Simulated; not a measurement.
# Sn2BrF: one candidate of a structure search, part 3 of 3

Where does this trial cell of Sn2BrF go when cell and atoms are let free?

DFT PBE, scalar-relativistic, plane waves, PAW.

## Step 7: Outcome

The summary covers parts 1 to 3. Changes of volume or cell count from the first structure of part 1.

| quantity | value |
| --- | --- |
| symmetry at the end (tolerance 0.05 Å) | space group I4/mmm (No. 139) |
| conventional cell | a = 4.527 Å, b = 4.527 Å, c = 10.194 Å, α = 90.00°, β = 90.00°, γ = 90.00° |
| volume | 26.12 Å³/atom |
| energy over the elements (uncorrected; H, N, O, F and Cl as molecules), grey Sn | -0.85 eV/atom |
| gap on the mesh | none (metal) |

What this shows: The space group I4/mmm (No. 139) is kept, and the volume per atom shrinks by 16.4 % from the first guess. A negative formation energy is needed for stability but isn't enough; other structures and compounds were not set against it here. No finished test with a distortion of lower symmetry is shown, so the end may be a saddle point. Where forces pass 15 eV/Å atoms stand far too close, the PAW spheres overlap strongly and those numbers are rough.

Time and hardware: 5 of the runs behind this (inputs of 4 atoms) needed 3.4 s to 3.6 min of wall time each (median 38 s), on one thread of Intel Xeon Platinum 8259CL (Skylake/Cascade Lake). The hosts were shared, so the times are rough. The program was a development build.
